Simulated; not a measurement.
# AgB: one candidate structure, part 2 of 2

Aim: relax AgB from this start, FeO type (R-3m, No. 166), and see where it ends.

DFT PBE, scalar-relativistic, plane waves, PAW. Earlier steps stand in the parts before.

## Step 4: The relaxation (candidate A)

File input.yaml:

```yaml
crystal:
  lattice:
    - [1.4420001856, 0.8325391953, 3.5013978617]
    - [-1.4420001856, 0.8325391953, 3.5013978617]
    - [0.0, -1.6650783906, 3.5013978617]
  atoms:
    - { symbol: Ag, position: [0.0, 0.0, 0.0] }
    - { symbol: B, position: [0.5, 0.5, 0.5] }
basis:
  ecutwfc: 420
kpoints:
  mp_grid: { grid: [24, 24, 24] }
hamiltonian:
  xc: pbe
scf:
  occupations: { method: gaussian, width: 0.1 }
output:
  forces: true
  stress: true
  eigenvalues: true
  write_density: true
  write_potential: true
  elf: true
  volumetric_format: npy
relax:
  adjacent_minimum: "off"
  f_tol: 0.01
  max_steps: 80
  cell: { stress_tol: 0.05 }
```

Run with:

```bash
> dft run input.yaml --threads 1 --pin off --max-ram 2560MiB --backend cpu --events-out ev --progress --plain --runs-dir out
```

The log of the run:

```text
Warning: RAYON_NUM_THREADS=1 ignored (pool sized by the plan → 1); use --threads N
Engine: dft, x86_64-unknown-linux-gnu
Pseudopotentials: kind: paw
Pseudopotential: Ag, paw, valence charge 19, recommended cutoff 420 eV (normal), Ag.paw
Pseudopotential: B, paw, valence charge 3, recommended cutoff 420 eV (normal), B.paw
Functional definition: PBE
  parameter kappa = 0.804
  parameter beta = 0.06672455060314922
  exchange = pbe_x(kappa = kappa, mu = beta*pi^2/3)
  correlation = pbe_c(beta = beta)
Crystal: 2 atoms, lattice volume = 25.221 Å³
Basis set: ecut = 420 eV, 509 PW (Γ), exchange–correlation on 54×54×54 points (8 copies of the dense FFT grid, shifted against one another)
Bands: 15, of which v1, the nominal top of the filled ones, is band 11 counted from 1 (10 counted from 0)
Symmetry: 12 space group operations
Space group: R-3m (ITA 166), of the structure as read, at distance tolerance 2.9e-5 Å
k-points: 1313 of 13824
Non-local potential: Ag, projectors of the file, l = 0: 3, l = 1: 2, l = 2: 2, l = 3: 1
Non-local potential: B, projectors of the file, l = 0: 2, l = 1: 2, l = 2: 1
PAW form: soft (Blöchl's): semilocal exchange-correlation on the pseudo side does not see the compensation charge
PAW one-centre angular grid: Ag, 590 points (default); XC on 64 Gauss nodes
PAW one-centre angular grid: B, 110 points (default); XC on 64 Gauss nodes
Initial density: superposition of atomic densities (neutral atoms: chi_scale 0, normalization atom), corrected by the library's trained network
Initial wavefunctions: pseudopotential atomic-orbital guess
Functional: x = pbe(κ = 0.804, μ = 0.2195149727645171), c = pbe(β = 0.06672455060314922)
SCF iter   1: F=—  HF=-7743.798863 eV  |F-HF|=—  |Δ(HF+E_count)|=         —  Δρ=4.36e-3  dr2=4.37e-3  ethr=1.77e-3  ⟨swp⟩=4.1  Hψ=86534  notcnv=0
preconditioner: auto → none  [metal: Δε(μ)=0.002 eV  Ē_g=10.952 eV  σ=0.100 eV  W_gap=0.01  n_scr=8 (ndim 8)  ℏωp=27.7 eV  f_vac=0.000  D(μ)=0.89/eV (n_scr^D=2)  sad-step TF]
SCF iter   2: F=—  HF=-7743.798572 eV  |F-HF|=—  |Δ(HF+E_count)|=   2.91e-4  Δρ=2.18e-3  dr2=1.18e-3  ethr=1.99e-5  ⟨swp⟩=1.3  Hψ=31563  notcnv=0
SCF iter   3: F=—  HF=-7743.798391 eV  |F-HF|=—  |Δ(HF+E_count)|=   1.81e-4  Δρ=2.72e-4  dr2=1.92e-5  ethr=5.36e-6  ⟨swp⟩=2.3  Hψ=28674  notcnv=0
SCF iter   4: F=—  HF=-7743.798380 eV  |F-HF|=—  |Δ(HF+E_count)|=   1.15e-5  Δρ=4.25e-5  dr2=2.55e-7  ethr=8.74e-8  ⟨swp⟩=2.2  Hψ=28900  notcnv=0
iter 5 did not close the SCF: its close was put off for the readings that it lacked (scf_convergence_deferred on its scf_iter line)
SCF iter   5: F=-7743.798380 eV  HF=-7743.798380 eV  |F-HF|=2.37e-9  |Δ(HF+E_count)|=   9.60e-8  Δρ=5.91e-6  dr2=6.64e-9  ethr=1.16e-9  ⟨swp⟩=2.3  Hψ=33333  notcnv=0
SCF iter   6: F=-7743.798380 eV  HF=-7743.798380 eV  |F-HF|=2.18e-11  |Δ(HF+E_count)|=  8.70e-10  Δρ=5.54e-7  dr2=6.85e-11  ethr=3.02e-11  ⟨swp⟩=4.4  Hψ=98743  notcnv=0
SCF 1 converged in 6 iterations: F = -7743.798380 eV  dr2 = 6.85e-11
relax step   1: F+E_penalty+E_count = -7743.79837969 eV  Δ(F+E_penalty+E_count) = +0.000e0 eV  max|allowed force component| = 2.104e-30 eV/Å  Δτ_max = 0.0000 Å  P = +0.794 GPa  Ω = 25.221 Å³  (6 SCF iters, dr2 threshold 1.00e-7 eV, accepted)
Crystal: 2 atoms, lattice volume = 25.400 Å³
Initial density: handed on by an earlier stage of this run
Initial wavefunctions: those handed on with the density
iter 1 solved again at ethr=3.66e-6 eV; its pass at ethr=3.10e-3 eV (dr2=8.06e-4 eV) is discarded
SCF iter   1: F=—  HF=-7743.798842 eV  |F-HF|=—  |Δ(HF+E_count)|=         —  Δρ=1.49e-3  dr2=8.78e-4  ethr=3.66e-6  ⟨swp⟩=1.0  Hψ=94773  notcnv=0
preconditioner: auto → none  [metal: Δε(μ)=0.007 eV  Ē_g=10.940 eV  σ=0.100 eV  W_gap=0.04  n_scr=8 (ndim 8)  ℏωp=27.6 eV  f_vac=0.000  D(μ)=0.87/eV (n_scr^D=2)]
SCF iter   2: F=—  HF=-7743.798651 eV  |F-HF|=—  |Δ(HF+E_count)|=   1.91e-4  Δρ=4.12e-4  dr2=6.79e-5  ethr=3.66e-6  ⟨swp⟩=1.9  Hψ=26396  notcnv=0
SCF iter   3: F=—  HF=-7743.798622 eV  |F-HF|=—  |Δ(HF+E_count)|=   2.96e-5  Δρ=1.07e-4  dr2=4.17e-6  ethr=3.09e-7  ⟨swp⟩=1.7  Hψ=21239  notcnv=0
iter 4 did not close the SCF: its close was put off for the readings that it lacked (scf_convergence_deferred on its scf_iter line)
SCF iter   4: F=-7743.798621 eV  HF=-7743.798621 eV  |F-HF|=8.36e-9  |Δ(HF+E_count)|=   1.01e-6  Δρ=1.79e-5  dr2=2.87e-8  ethr=1.90e-8  ⟨swp⟩=2.5  Hψ=27086  notcnv=0
iter 5 did not close the SCF: its close was put off for the readings that it lacked (scf_convergence_deferred on its scf_iter line)
SCF iter   5: F=-7743.798621 eV  HF=-7743.798621 eV  |F-HF|=6.11e-10  |Δ(HF+E_count)|=   1.20e-8  Δρ=2.58e-6  dr2=4.62e-10  ethr=1.30e-10  ⟨swp⟩=2.4  Hψ=34017  notcnv=0
SCF iter   6: F=-7743.798621 eV  HF=-7743.798621 eV  |F-HF|=7.28e-12  |Δ(HF+E_count)|=  6.51e-10  Δρ=2.64e-7  dr2=4.87e-12  ethr=2.10e-12  ⟨swp⟩=4.0  Hψ=89056  notcnv=0
SCF 2 converged in 6 iterations: F = -7743.798621 eV  dr2 = 4.87e-12
relax step   2: F+E_penalty+E_count = -7743.79862076 eV  Δ(F+E_penalty+E_count) = -2.411e-4 eV  max|allowed force component| = 2.104e-30 eV/Å  Δτ_max = 0.0000 Å  P = -0.098 GPa  Ω = 25.400 Å³  energy of the carried Pulay correction = -1.356e-4 eV  (6 SCF iters, dr2 threshold 2.00e-7 eV, accepted)
Crystal: 2 atoms, lattice volume = 25.376 Å³
iter 1 solved again at ethr=2.57e-8 eV; its pass at ethr=3.10e-3 eV (dr2=5.64e-6 eV) is discarded
SCF iter   1: F=—  HF=-7743.798664 eV  |F-HF|=—  |Δ(HF+E_count)|=         —  Δρ=1.18e-4  dr2=4.69e-6  ethr=2.57e-8  ⟨swp⟩=2.1  Hψ=110688  notcnv=0
preconditioner: auto → none  [metal: Δε(μ)=0.001 eV  Ē_g=10.928 eV  σ=0.100 eV  W_gap=0.00  n_scr=8 (ndim 8)  ℏωp=27.6 eV  f_vac=0.000  D(μ)=0.88/eV (n_scr^D=2)]
SCF iter   2: F=—  HF=-7743.798661 eV  |F-HF|=—  |Δ(HF+E_count)|=   3.72e-6  Δρ=3.82e-5  dr2=3.20e-7  ethr=2.13e-8  ⟨swp⟩=2.3  Hψ=27621  notcnv=0
iter 3 did not close the SCF: its close was put off for the readings that it lacked (scf_convergence_deferred on its scf_iter line)
SCF iter   3: F=-7743.798661 eV  HF=-7743.798661 eV  |F-HF|=1.40e-8  |Δ(HF+E_count)|=   6.84e-8  Δρ=1.17e-5  dr2=2.73e-8  ethr=1.45e-9  ⟨swp⟩=1.6  Hψ=22295  notcnv=0
iter 4 did not close the SCF: its close was put off for the readings that it lacked (scf_convergence_deferred on its scf_iter line)
SCF iter   4: F=-7743.798661 eV  HF=-7743.798661 eV  |F-HF|=5.28e-11  |Δ(HF+E_count)|=   2.74e-9  Δρ=1.91e-6  dr2=3.18e-10  ethr=1.24e-10  ⟨swp⟩=2.4  Hψ=28689  notcnv=0
iter 5 did not close the SCF: its close was put off for the readings that it lacked (scf_convergence_deferred on its scf_iter line)
SCF iter   5: F=-7743.798661 eV  HF=-7743.798661 eV  |F-HF|=2.73e-12  |Δ(HF+E_count)|=  1.35e-10  Δρ=2.78e-7  dr2=6.85e-12  ethr=1.45e-12  ⟨swp⟩=2.5  Hψ=34314  notcnv=0
SCF iter   6: F=-7743.798661 eV  HF=-7743.798661 eV  |F-HF|=9.09e-13  |Δ(HF+E_count)|=  3.64e-12  Δρ=1.92e-8  dr2=2.82e-14  ethr=1.00e-12  ⟨swp⟩=3.6  Hψ=74288  notcnv=0
SCF 3 converged in 6 iterations: F = -7743.798661 eV  dr2 = 2.82e-14
relax step   3: F+E_penalty+E_count = -7743.79866060 eV  Δ(F+E_penalty+E_count) = -3.984e-5 eV  max|allowed force component| = 6.779e-32 eV/Å  Δτ_max = 0.0000 Å  P = +0.002 GPa  Ω = 25.376 Å³  energy of the carried Pulay correction = -1.174e-4 eV  (6 SCF iters, accepted)
Crystal: 2 atoms, lattice volume = 25.373 Å³
iter 1 solved again at ethr=1.79e-8 eV; its pass at ethr=3.10e-3 eV (dr2=3.94e-6 eV) is discarded
SCF iter   1: F=—  HF=-7743.798674 eV  |F-HF|=—  |Δ(HF+E_count)|=         —  Δρ=9.88e-5  dr2=2.83e-6  ethr=1.79e-8  ⟨swp⟩=2.0  Hψ=109588  notcnv=0
preconditioner: auto → none  [metal: Δε(μ)=0.003 eV  Ē_g=10.928 eV  σ=0.100 eV  W_gap=0.02  n_scr=8 (ndim 8)  ℏωp=27.6 eV  f_vac=0.000  D(μ)=0.88/eV (n_scr^D=2)]
SCF iter   2: F=—  HF=-7743.798670 eV  |F-HF|=—  |Δ(HF+E_count)|=   3.34e-6  Δρ=3.70e-5  dr2=3.23e-7  ethr=1.28e-8  ⟨swp⟩=1.3  Hψ=21235  notcnv=0
SCF iter   3: F=—  HF=-7743.798670 eV  |F-HF|=—  |Δ(HF+E_count)|=   7.71e-8  Δρ=1.21e-5  dr2=3.24e-8  ethr=1.47e-9  ⟨swp⟩=2.5  Hψ=28286  notcnv=0
iter 4 did not close the SCF: its close was put off for the readings that it lacked (scf_convergence_deferred on its scf_iter line)
SCF iter   4: F=-7743.798670 eV  HF=-7743.798670 eV  |F-HF|=1.61e-10  |Δ(HF+E_count)|=   6.19e-9  Δρ=1.95e-6  dr2=3.22e-10  ethr=1.47e-10  ⟨swp⟩=2.5  Hψ=29671  notcnv=0
iter 5 did not close the SCF: its close was put off for the readings that it lacked (scf_convergence_deferred on its scf_iter line)
SCF iter   5: F=-7743.798670 eV  HF=-7743.798670 eV  |F-HF|=2.18e-11  |Δ(HF+E_count)|=  2.19e-10  Δρ=3.52e-7  dr2=2.74e-11  ethr=1.47e-12  ⟨swp⟩=2.1  Hψ=29533  notcnv=0
SCF iter   6: F=-7743.798670 eV  HF=-7743.798670 eV  |F-HF|=0.00e0  |Δ(HF+E_count)|=  3.64e-12  Δρ=3.89e-8  dr2=2.81e-13  ethr=1.00e-12  ⟨swp⟩=4.0  Hψ=80002  notcnv=0
SCF 4 converged in 6 iterations: F = -7743.798670 eV  dr2 = 2.81e-13
relax step   4: F+E_penalty+E_count = -7743.79867026 eV  Δ(F+E_penalty+E_count) = -9.661e-6 eV  max|allowed force component| = 6.728e-32 eV/Å  Δτ_max = 0.0000 Å  P = -0.000 GPa  Ω = 25.373 Å³  energy of the carried Pulay correction = -1.145e-4 eV  (6 SCF iters, accepted)
Initial wavefunctions: pseudopotential atomic-orbital guess (no wavefunctions were taken with the density)
iter 1 solved again at ethr=1.29e-9 eV; its pass at ethr=3.10e-3 eV (dr2=2.83e-7 eV) is discarded
SCF iter   1: F=—  HF=-7743.798788 eV  |F-HF|=—  |Δ(HF+E_count)|=         —  Δρ=1.85e-5  dr2=1.29e-8  ethr=1.29e-9  ⟨swp⟩=3.9  Hψ=150801  notcnv=0
preconditioner: auto → none  [metal: Δε(μ)=0.003 eV  Ē_g=10.927 eV  σ=0.100 eV  W_gap=0.02  n_scr=8 (ndim 8)  ℏωp=27.6 eV  f_vac=0.000  D(μ)=0.88/eV (n_scr^D=2)]
SCF iter   2: F=—  HF=-7743.798785 eV  |F-HF|=—  |Δ(HF+E_count)|=   2.76e-6  Δρ=8.45e-6  dr2=2.35e-9  ethr=5.85e-11  ⟨swp⟩=3.0  Hψ=37126  notcnv=0
SCF iter   3: F=—  HF=-7743.798785 eV  |F-HF|=—  |Δ(HF+E_count)|=   1.76e-8  Δρ=2.01e-6  dr2=1.46e-10  ethr=1.07e-11  ⟨swp⟩=2.1  Hψ=28760  notcnv=0
iter 4 did not close the SCF: its close was put off for the readings that it lacked (scf_convergence_deferred on its scf_iter line)
SCF iter   4: F=-7743.798785 eV  HF=-7743.798785 eV  |F-HF|=1.18e-11  |Δ(HF+E_count)|=   1.06e-9  Δρ=2.64e-7  dr2=4.35e-12  ethr=1.00e-12  ⟨swp⟩=2.0  Hψ=28949  notcnv=0
iter 5 did not close the SCF: its close was put off for the readings that it lacked (scf_convergence_deferred on its scf_iter line)
SCF iter   5: F=-7743.798785 eV  HF=-7743.798785 eV  |F-HF|=0.00e0  |Δ(HF+E_count)|=  1.55e-11  Δρ=1.56e-8  dr2=5.00e-14  ethr=1.00e-12  ⟨swp⟩=1.0  Hψ=19695  notcnv=0
iter 6 did not close the SCF: its close was put off for the readings that it lacked (scf_convergence_deferred on its scf_iter line)
SCF iter   6: F=-7743.798785 eV  HF=-7743.798785 eV  |F-HF|=9.09e-13  |Δ(HF+E_count)|=    0.00e0  Δρ=2.58e-9  dr2=6.93e-16  ethr=1.00e-12  ⟨swp⟩=1.0  Hψ=19695  notcnv=0
iter 7 did not close the SCF: its close was put off for the readings that it lacked (scf_convergence_deferred on its scf_iter line)
SCF iter   7: F=-7743.798785 eV  HF=-7743.798785 eV  |F-HF|=9.09e-13  |Δ(HF+E_count)|=  1.82e-12  Δρ=2.62e-10  dr2=1.26e-17  ethr=1.00e-12  ⟨swp⟩=1.0  Hψ=19695  notcnv=0
SCF iter   8: F=-7743.798785 eV  HF=-7743.798785 eV  |F-HF|=9.09e-13  |Δ(HF+E_count)|=  9.09e-13  Δρ=5.67e-11  dr2=4.53e-19  ethr=1.00e-12  ⟨swp⟩=1.2  Hψ=44926  notcnv=0
SCF 5 converged in 8 iterations: F = -7743.798785 eV  dr2 = 4.53e-19
relax step   5: F+E_penalty+E_count = -7743.79878505 eV  Δ(F+E_penalty+E_count) = -1.148e-4 eV  max|allowed force component| = 2.104e-30 eV/Å  Δτ_max = 0.0000 Å  P = +0.001 GPa  Ω = 25.373 Å³  stress off target by 6.92e-3 GPa  SCF on the basis re-selected at this cell (its energy is not comparable with the rows above)  (8 SCF iters)
basis re-selected at this cell: Δ(F+E_penalty+E_count) = -1.148e-4 eV, ΔP = +0.002 GPa vs the last step (what re-selecting the basis moved, of the pressure what is left beyond the Pulay correction that the steps carried, after the strain that the cell walked since its last selection, with what the two solves' SCF thresholds leave and, on support functions, any second-order correction that the steps lacked; it is no measure of the basis error at this ecutwfc). This SCF's stress stands 6.92e-3 GPa from its target on what of the cell is left free (relax.cell.stress_tol is 5.00e-2 GPa) and its largest allowed force component is 2.10e-30 eV/Å (relax.f_tol is 1.00e-2 eV/Å): within both
SCF converged after 8 iterations
Free energy (F): -7743.798785 eV
Harris-Foulkes:  -7743.798785 eV  (|F-HF|=9.09e-13)
Internal energy: -7743.794393 eV  (E = F + TS)
E sigma→0 (E₀):  -7743.796589 eV
Entropy (-TS):   -0.004392 eV (-2.196 meV/atom)
Fermi energy:    14.843736 eV
--- Per-component energies (eV) ---
  E_band       = -270.551268
  E_kinetic    = 566.239852
  E_local      = -2650.183590  (includes V_loc(G=0)·N_el)
  E_nonlocal   = 91.461361
  E_hartree    = 1201.501414
  E_xc         = -215.178561
  E_vxc        = -270.803492  (∫ρ·V_xc dr)
  E_paw        = -3978.179328  (= ΣΔE_a)
  E_vpaw       = -410.268541  (= ΣTr[D̂ρ^β])
  E_aug_tail   = 0.000315  (compensation charges beyond the density's cutoff)
  E_ewald      = -2759.455856
  E_smearing   = -0.004392  (= −TS)
  E_closure    = -0.000000  (closes the sum)
  Σ components = -7743.798785   (vs F -7743.798785, Δ=0.00e0)
--- Forces (eV/Å), atoms counted from 1 ---
  atom   1  Ag     0.00000000     0.00000000     0.00000000
  atom   2  B      0.00000000     0.00000000    -0.00000000
  max |Σ_I F_I| component: 4.21e-30 eV/Å
--- Stress (GPa, compression-positive) ---
       -0.001529      -0.000000       0.000000
       -0.000000      -0.001529       0.000000
        0.000000       0.000000       0.006921
  P = ⅓ Tr σ = 0.0013 GPa (0.013 kbar)
--- Band table (eV; the first three rows and the last of 1313) ---
  k-point 0: bands = ["-78.0969", "-41.5863", "-41.4723", "-41.4723", "3.7489", "8.2899", "9.3450", "9.3450", "10.1844", "10.1844", "13.5517", "19.5219", "19.5219", "20.4604", "28.3082"]
  k-point 1: bands = ["-78.0967", "-41.5860", "-41.4745", "-41.4729", "3.7907", "8.3127", "9.3221", "9.3698", "10.1194", "10.1715", "13.6456", "19.4050", "19.5186", "20.4960", "28.2607"]
  k-point 2: bands = ["-78.0961", "-41.5853", "-41.4807", "-41.4744", "3.9154", "8.3771", "9.2565", "9.4428", "9.9496", "10.1339", "13.9011", "19.0882", "19.5093", "20.5825", "28.1092"]
  k-point 1312: bands = ["-78.0968", "-41.5907", "-41.4725", "-41.4725", "5.9754", "6.9903", "9.2036", "9.2036", "10.0355", "10.2205", "10.2205", "20.5552", "20.5552", "25.6996", "27.0085"]
--- Relaxed structure (4 steps of the walk, 4 accepted, 1 SCFs on fresh bases) ---
  F+E_penalty+E_count = -7743.79878505 eV   max|allowed force component| = 2.104e-30 eV/Å   (the final SCF, on the basis selected at the relaxed cell)
  cell:  # Å, volume = 25.3733 Å³
    - [1.443908937212805, 0.8336412135851196, 3.513229192068213]
    - [-1.443908937212805, 0.8336412135851196, 3.513229192068213]
    - [-1.3776188389334321e-33, -1.667282427170239, 3.513229192068213]
  atoms:
    - { symbol: Ag, position: [3.470092720232417e-35, 3.470092720232417e-35, 3.831549040252367e-35] }
    - { symbol: B, position: [0.5000000000000001, 0.5000000000000001, 0.5000000000000001] }
```

Run time: 76 s. Hardware: 1 thread of Intel Xeon 6975P-C (Granite Rapids), shared host; peak memory 0.81 GiB.

The steps of the relaxation:

```csv
step,E - E(step 1) (eV/cell),largest force component (eV/Å),pressure (GPa),volume (Å³)
1,0.0000,0.0000,0.79,25.22
2,-0.0002,0.0000,-0.10,25.40
3,-0.0003,0.0000,0.00,25.38
4,-0.0003,0.0000,0.00,25.37
5,-0.0004,0.0000,0.00,25.37
```

Step 1 is the start. Step 5 repeats the geometry before it on a plane-wave basis chosen anew for that cell, so its energy need not be comparable with the rows above.

Lengths and angles in the start's conventional setting:

|  | before | after | change |
| --- | --- | --- | --- |
| a (Å) | 2.884 | 2.888 | +0.1 % |
| b (Å) | 2.884 | 2.888 | +0.1 % |
| c (Å) | 10.504 | 10.540 | +0.3 % |
| volume (Å³/atom) | 12.61 | 12.69 | +0.6 % |
| shortest distance (Å) | 2.416 | 2.422 | +0.2 % |
| space group (0.01 Å) | R-3m | R-3m | same |

Forces and stress were held to the start's 12 operations: a distortion of lower symmetry was not tested.

The maps below are laid out on this run's own conventional cell (a, b, c = 2.888, 2.888, 10.540 Å).

Density in a lattice plane of the grid's cell (edges 2.89 and 10.54 Å, at 0.000 of the third edge), which holds Ag and B.

Ten even steps from ' ' (0.10 e/Å³) to '@' (21.09 e/Å³):
```
--..      ..
            
            
            
            
            
            
            
            
            
            
            
            
            
            
            
            
            
--..      ..
@@==      ==
```
Columns run along the first of these edges and rows up along the second, over one cell in 6 and 20 even steps from the bottom left corner. Atoms in the plane (fractional): Ag at (0.00, 0.00), B at (1.00, 0.50).

ELF in the same plane.

Ten even steps from ' ' (0.01) to '@' (0.87):
```
##++::::::++
::::--++--::
::--**##**--
..::++##++::
....::--::..
....::--::..
::..::==::..
##==::::::==
##%%++::++%%
  --**::**--
##%%++::++%%
##==::::::==
::..::==::..
....::--::..
....::--::..
..::++##++::
::--**##**--
::::--++--::
##++::::::++
@@##--..--##
```
Columns run along the first of these edges and rows up along the second, over one cell in 6 and 20 even steps from the bottom left corner. Atoms in the plane (fractional): Ag at (0.00, 0.00), B at (1.00, 0.50).

Both are smooth fields of the valence electrons: close to the nuclei they are not physical.

Maxima of ELF outside the ion cores: 0.80 beside B, off the lines to its neighbours, 0.8 Å from B.

## Step 5: Changing settings: occupations.method methfessel_paxton, occupations.width 0.025

File input.yaml:

```yaml
crystal:
  lattice:
    - [1.4439089372, 0.8336412136, 3.5132291921]
    - [-1.4439089372, 0.8336412136, 3.5132291921]
    - [0.0, -1.6672824272, 3.5132291921]
  atoms:
    - { symbol: Ag, position: [0.0, 0.0, 0.0] }
    - { symbol: B, position: [0.5, 0.5, 0.5] }
basis:
  ecutwfc: 420
kpoints:
  mp_grid: { grid: [24, 24, 24] }
hamiltonian:
  xc: pbe
scf:
  occupations: { method: methfessel_paxton, width: 0.025 }
output:
  forces: true
  eigenvalues: true
  stress: true
```

Run with:

```bash
> dft run input.yaml --threads 1 --pin off --max-ram 2560MiB --backend cpu --events-out ev --progress --plain --runs-dir out
```

The log of the run, shortened:

```text
Warning: RAYON_NUM_THREADS=1 ignored (pool sized by the plan → 1); use --threads N
[...]
[... 4 set-up lines as earlier in the session ...]
[...]
Crystal: 2 atoms, lattice volume = 25.373 Å³
Basis set: ecut = 420 eV, 509 PW (Γ), exchange–correlation on 54×54×54 points (8 copies of the dense FFT grid, shifted against one another)
Bands: 15, of which v1, the nominal top of the filled ones, is band 11 counted from 1 (10 counted from 0)
[... 2 set-up lines as earlier in the session ...]
k-points: 1313 of 13824
[...]
SCF iter   1: F=—  HF=-7743.797069 eV  |F-HF|=—  |Δ(HF+E_count)|=         —  Δρ=4.15e-3  dr2=3.96e-3  ethr=1.77e-3  ⟨swp⟩=4.5  Hψ=88116  notcnv=0
[...]
SCF converged after 5 iterations
Stability not checked: this state was not tested for a lower state beside it, because cold or Methfessel-Paxton smearing, or corrected tetrahedra, fill the levels in a way that the test cannot read (fill_not_monotonic; see scf.lower_state_search)
Free energy (F): -7743.796672 eV
[...]
E sigma→0 (E₀):  -7743.796671 eV
Entropy (-TS):   -0.000004 eV (-0.002 meV/atom)
Fermi energy:    14.841874 eV
[...]
--- Forces (eV/Å), atoms counted from 1 ---
  atom   1  Ag    -0.00000000     0.00000000     0.00000000
  atom   2  B     -0.00000000     0.00000000     0.00000000
[...]
--- Stress (GPa, compression-positive) ---
        0.008414       0.000000       0.000000
        0.000000       0.008414       0.000000
        0.000000       0.000000      -0.028950
  P = ⅓ Tr σ = -0.0040 GPa (-0.040 kbar)
--- Band table (eV; the first three rows and the last of 1313) ---
  k-point 0: bands = ["-78.0959", "-41.5850", "-41.4716", "-41.4716", "3.7486", "8.2907", "9.3455", "9.3455", "10.1852", "10.1852", "13.5510", "19.5211", "19.5211", "20.4604", "28.3081"]
[...]
```

Run time: 11 s. Hardware: 1 thread of Intel Xeon 6975P-C (Granite Rapids), shared host; peak memory 0.74 GiB.

| run | ending | energy change | pressure (GPa) | gap (eV) | force (eV/Å) | cycles | time |
| --- | --- | --- | --- | --- | --- | --- | --- |
| step 4 | converged | 0 | 0.0 | 0.00 | 0.00 | - | 76 s |
| variant | converged | 0.0 meV/atom (σ→0) | 0.0 | 0.00 | 0.00 | 5 | 11 s |

Changing the smearing hardly moves the energy: 0.0 meV/atom.

## Step 6: Ranking

What follows sums up all 2 parts.

Formation energies count from the elements, computed with the same settings in runs not shown here.

Rows marked E are candidates relaxed earlier by the same steps.

| candidate | start | space group at the end | atoms | volume (Å³/atom) | energy above the lowest (meV/atom) | gap on the mesh (eV) | formation energy (eV/atom) |
| --- | --- | --- | --- | --- | --- | --- | --- |
| E1 | CrB type (Cmcm, No. 63) | P6_3/mmc | 4 | 13.02 | 0.0 | 0.00 | +0.450 |
| A | FeO type (R-3m, No. 166) | R-3m | 2 | 12.69 | 884.5 | 0.00 | +1.335 |

E1 (P6_3/mmc) is lowest, 885 meV/atom under A. Other structures, not tried here, may lie lower. The lowest formation energy here, +0.45 eV/atom, is positive, so the elements lie lower than the structures tried; another structure of the compound can lie lower.
